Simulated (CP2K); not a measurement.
**Two attempts at doublet CH3AlF2Si+**

Aim: energy and gradient of doublet CH3AlF2Si+ at PM6.

The calculation is run with CP2K 2026.2.

### 1 The system as given

CH3AlF2Si+: 8 atoms, total charge +1, spin state doublet. SMILES of the parent species: `F[CH]1[SiH2][Al]1[F]`. The shape comes from GFN2-xTB, which is rough for such elements, and wasn't checked as a minimum. That shape belongs to the parent species and isn't relaxed for this state.

Bond lengths: F1–C2 1.387 Å, C2–Si3 1.998 Å, C2–Al4 2.057 Å, Si3–Al4 2.412 Å, Al4–F5 1.665 Å, C2–H6 1.113 Å, Si3–H7 1.480 Å, Si3–H8 1.473 Å. Some angles: F1–C2–Si3 118.3°, F1–C2–Al4 151.3°, Si3–C2–Al4 73.0°, C2–Si3–Al4 54.6°, C2–Al4–Si3 52.4°, C2–Al4–F5 151.5°, Si3–Al4–F5 156.1°, F1–C2–H6 104.4°, Si3–C2–H6 103.7°, Al4–C2–H6 97.5°.

### 2 First attempt

Input file qs.inp:

```
&FORCE_EVAL
  METHOD QUICKSTEP
  &DFT
    CHARGE 1
    ! Quickstep
    &QS
      METHOD PM6
      EPS_DEFAULT 1.0E-10
      &SE
        &COULOMB
          CUTOFF [angstrom] 50
          RC_RANGE [angstrom] 0
        &END COULOMB
        &EXCHANGE
          CUTOFF [angstrom] 50
          RC_RANGE [angstrom] 0
        &END EXCHANGE
      &END SE
    &END QS
    ! cluster boundary conditions
    &POISSON
      PERIODIC NONE
      POISSON_SOLVER ANALYTIC
    &END POISSON
    ! self-consistent field
    &SCF
      SCF_GUESS ATOMIC
      EPS_SCF 1.0E-07
      MAX_SCF 80
      &DIAGONALIZATION
        ALGORITHM STANDARD
      &END DIAGONALIZATION
      &MIXING
        METHOD DIRECT_P_MIXING
        ALPHA 0.4
      &END MIXING
    &END SCF
    ! extra output
    &PRINT
      &MOMENTS
        PERIODIC F
        REFERENCE COM
        MAX_MOMENT 1
      &END MOMENTS
      &MO ON
        ENERGIES T
        OCCUPATION_NUMBERS T
        NDIGITS 6
        &EACH
          QS_SCF 0
        &END EACH
        ADD_LAST NUMERIC
      &END MO
      &HIRSHFELD OFF
      &END HIRSHFELD
    &END PRINT
  &END DFT
  &SUBSYS
    ! vacuum box
    &CELL
      ABC 19.2 20 20.4
      PERIODIC NONE
    &END CELL
    &COORD
      F      8.112220    10.189940    12.416415
      C      8.705780    10.593040    11.229035
      Si     9.845500     9.278700    10.246655
      Al     8.598580    11.077800     9.232635
      F      8.019520    12.014380     7.983585
      H      9.423710    11.386960    11.533925
      H     11.180480     8.877310    10.744325
      H      9.165400     7.985620    10.056665
    &END COORD
  &END SUBSYS
  &PRINT
    &FORCES ON
    &END FORCES
  &END PRINT
&END FORCE_EVAL

&GLOBAL
  PROJECT qs
  RUN_TYPE ENERGY_FORCE
  PRINT_LEVEL MEDIUM
&END GLOBAL
```

The run is started by

```
$ OMP_NUM_THREADS=1 cp2k.psmp -i qs.inp -o qs.out
```

Log:

```text
CP2K| version string:                                       CP2K version 2026.2
 CP2K| Input file name                                                    qs.inp

 GLOBAL| Basis set file name                                           BASIS_SET
 GLOBAL| Potential file name                                           POTENTIAL
 GLOBAL| Coordinate file name                                      __STD_INPUT__
 GLOBAL| Method name                                                        CP2K
 GLOBAL| Project name                                                         qs
 GLOBAL| Run type                                                   ENERGY_FORCE
 GLOBAL| FFT library                                                       FFTW3
 GLOBAL| Diagonalization library                                       ScaLAPACK
 GLOBAL| Global print level                                               MEDIUM
 GLOBAL| Total number of message passing processes                             1
 GLOBAL| Number of threads for this process                                    1
 GLOBAL| CPU model name                                                  UNKNOWN

 CELL| Volume [angstrom^3]:                                          7833.600000
 CELL| Vector a [angstrom]:      19.200     0.000     0.000   |a| =    19.200000
 CELL| Vector b [angstrom]:       0.000    20.000     0.000   |b| =    20.000000
 CELL| Vector c [angstrom]:       0.000     0.000    20.400   |c| =    20.400000
 CELL| Angle (b,c), alpha [degree]:                                    90.000000
 CELL| Angle (a,c), beta  [degree]:                                    90.000000
 CELL| Angle (a,b), gamma [degree]:                                    90.000000
 CELL| Numerically orthorhombic:                                             YES
 CELL| Periodicity                                                          NONE

 GENERATE|  Preliminary Number of Bonds generated:                             0
 GENERATE|  Achieved consistency in connectivity generation.

                                   2008 - 2015

 SEMIEMPIRICAL|                             Coulomb Integral cutoff/taper values
 SEMIEMPIRICAL| Cutoff [a.u.]                                             94.486
 SEMIEMPIRICAL| Taper  [a.u.]                                             94.486
 SEMIEMPIRICAL| Range  [a.u.]                                              0.000

 SEMIEMPIRICAL|                            Exchange Integral cutoff/taper values
 SEMIEMPIRICAL| Cutoff [a.u.]                                             94.486
 SEMIEMPIRICAL| Taper  [a.u.]                                             94.486
 SEMIEMPIRICAL| Range  [a.u.]                                              0.000

 *******************************************************************************
 *   ___                                                                       *
 *  /   \                                                                      *
 * [ABORT]                                                                     *
 *  \___/            Use the LSD option for an odd number of electrons         *
 *    |                                                                        *
 *  O/|                                                                        *
 * /| |                                                                        *
 * / \                                                   qs_environment.F:2033 *
 *******************************************************************************

 ===== Routine Calling Stack =====

            2 qs_init_subsys
            1 CP2K

Program received signal SIGABRT: Process abort signal.

Backtrace for this error:
#0  0x48ea1598f957 in ???
#1  0x48ea36244cac in __pthread_kill_implementation
#2  0x48ea361ebfb7 in raise
#3  0x48ea361d5d37 in abort
#4  0x48ea16062d83 in ???
#5  0x48ea16064297 in ???
#6  0x48ea16064497 in ???
#7  0x48ea15c32323 in ???
#8  0x48ea15c35af3 in ???
#9  0x48ea15a3546f in ???
#10  0x48ea16316783 in ???
#11  0x48ea16319d0b in ???
#12  0x48ea15a30db3 in ???
#13  0x48ea15a2ef13 in ???
#14  0x48ea361d6573 in __libc_start_call_main
#15  0x48ea361d6657 in __libc_start_main_impl
#16  0x48ea15a2f06f in ???
#17  0xffffffffffffffff in ???
```

Run time: 0.32 s. Hardware: 1 thread of Arm Neoverse N1, shared host; peak memory 0.13 GiB.

### 3 Diagnosis

The program stopped with an error.

The telling line is `\___/            Use the LSD option for an odd number of electrons`. What is wrong: the electron count doesn't fit the spin or reference typed: an even count needs an odd multiplicity, an odd count an even one. 

### 4 The mended input

Input file mol.inp:

```
&GLOBAL
  PROJECT_NAME mol
  RUN_TYPE ENERGY_FORCE
  PRINT_LEVEL MEDIUM
&END GLOBAL

&FORCE_EVAL
  METHOD QS
  &DFT
    CHARGE 1
    MULTIPLICITY 2
    SPIN_POLARIZED T
    &QS
      METHOD PM6
      EPS_DEFAULT 1.0E-10
      &SE
        &COULOMB
          CUTOFF [angstrom] 50
          RC_RANGE [angstrom] 0
        &END COULOMB
        &EXCHANGE
          CUTOFF [angstrom] 50
          RC_RANGE [angstrom] 0
        &END EXCHANGE
      &END SE
    &END QS
    &POISSON
      PERIODIC NONE
      POISSON_SOLVER ANALYTIC
    &END POISSON
    &SCF
      SCF_GUESS ATOMIC
      EPS_SCF 1.0E-07
      MAX_SCF 50
      &OT
        MINIMIZER DIIS
        PRECONDITIONER FULL_SINGLE_INVERSE
      &END OT
      &OUTER_SCF
        EPS_SCF 1.0E-07
        MAX_SCF 8
      &END OUTER_SCF
    &END SCF
    &PRINT
      &MOMENTS
        PERIODIC F
        REFERENCE COM
        MAX_MOMENT 1
      &END MOMENTS
      &MO_CUBES
        NLUMO 1
        NHOMO -1
        WRITE_CUBE F
      &END MO_CUBES
      &HIRSHFELD OFF
      &END HIRSHFELD
    &END PRINT
  &END DFT
  &SUBSYS
    &CELL
      ABC 19.2 20 20.4
      PERIODIC NONE
    &END CELL
    &COORD
      F      8.112220    10.189940    12.416415
      C      8.705780    10.593040    11.229035
      Si     9.845500     9.278700    10.246655
      Al     8.598580    11.077800     9.232635
      F      8.019520    12.014380     7.983585
      H      9.423710    11.386960    11.533925
      H     11.180480     8.877310    10.744325
      H      9.165400     7.985620    10.056665
    &END COORD
  &END SUBSYS
  &PRINT
    &FORCES ON
    &END FORCES
  &END PRINT
&END FORCE_EVAL
```

The run is started by

```
$ OMP_NUM_THREADS=1 cp2k.psmp -i mol.inp > mol.out 2>&1
```

Log:

```text
CP2K| version string:                                       CP2K version 2026.2
[...]
 GLOBAL| Method name                                                        CP2K
[...]
 GLOBAL| Run type                                                   ENERGY_FORCE
[...]
                             - Atoms:                                          8
[...]
                             - Spherical basis functions:                     33
[...]
 Number of electrons:                                                         14
[...]
     1 OT DIIS     0.80E-01    0.0     0.17143692       -39.7891256341 -3.98E+01
[...]
    43 OT DIIS     0.80E-01    0.0     0.00000010       -44.9621724535 -3.99E-12
  *** SCF run converged in    43 steps ***
  Core-core repulsion energy [eV]:                           1477.60802125021655
  Core Hamiltonian energy [eV]:                             -2012.26526092567815
  Two-electron integral energy [eV]:                        -1377.65138796549900
  Electronic energy [eV]:                                   -2701.09095490842765
  Total energy [eV]:                                        -1223.48293365821110
  Atomic reference energy [eV]:                              1225.72201781391050
  Heat of formation [kcal/mol]:                                51.63451136314652
[...]
 SE_DIPOLE| Moment [Debye]         -3.83485196       1.45254402      -0.06257409
 SE_DIPOLE| Derivative [a.u.]       0.00000000       0.00000000       0.00000000
 *** WARNING in qs_scf_post_se.F:140 :: Printing of MO cube files not ***
 *** implemented for Semi-Empirical method.                           ***
 ENERGY| Total FORCE_EVAL ( QS ) energy [hartree]            -44.962172453551702
 FORCES| Atomic forces [hartree/bohr]
 FORCES|   Atom     x               y               z               |f|
 FORCES|      1  8.38426035E-03  2.05716270E-02 -5.60799719E-02   6.03195731E-02
 FORCES|      2  1.85637595E-02 -5.07335405E-02  1.09827331E-01   1.22395049E-01
 FORCES|      3 -8.38969903E-02  7.59113410E-02 -4.41598791E-02   1.21455060E-01
 FORCES|      4  5.38241976E-02 -6.35125622E-02 -5.53806182E-02   9.99895128E-02
 FORCES|      5  1.01745584E-02 -2.25666902E-02  4.44390746E-02   5.08685413E-02
 FORCES|      6 -2.89141435E-03  1.69925242E-02  8.54953564E-03   1.92406007E-02
 FORCES|      7  3.46635995E-03  1.96284260E-02 -1.46505633E-03   1.99859238E-02
 FORCES|      8 -7.62473113E-03  3.70887483E-03 -5.73041613E-03   1.02337650E-02
 FORCES| Sum    -2.49800181E-16 -1.66533454E-16 -1.37910516E-15
 FORCES| Total atomic force                                       1.41140518E-15
[...]
```

Wall time 2.6 s (1 thread of Arm Neoverse N1, shared host); peak memory 0.14 GiB.

### 5 Results

At PM6:

| quantity | value |
| --- | --- |
| total energy | -44.96217 Eh |
| heat of formation at this unrelaxed shape | 51.6 kcal/mol |
| largest force on an atom | 6.294 eV/Å |

What this shows: Mulliken charges run from -0.35 on F5 to +1.01 on Al4.
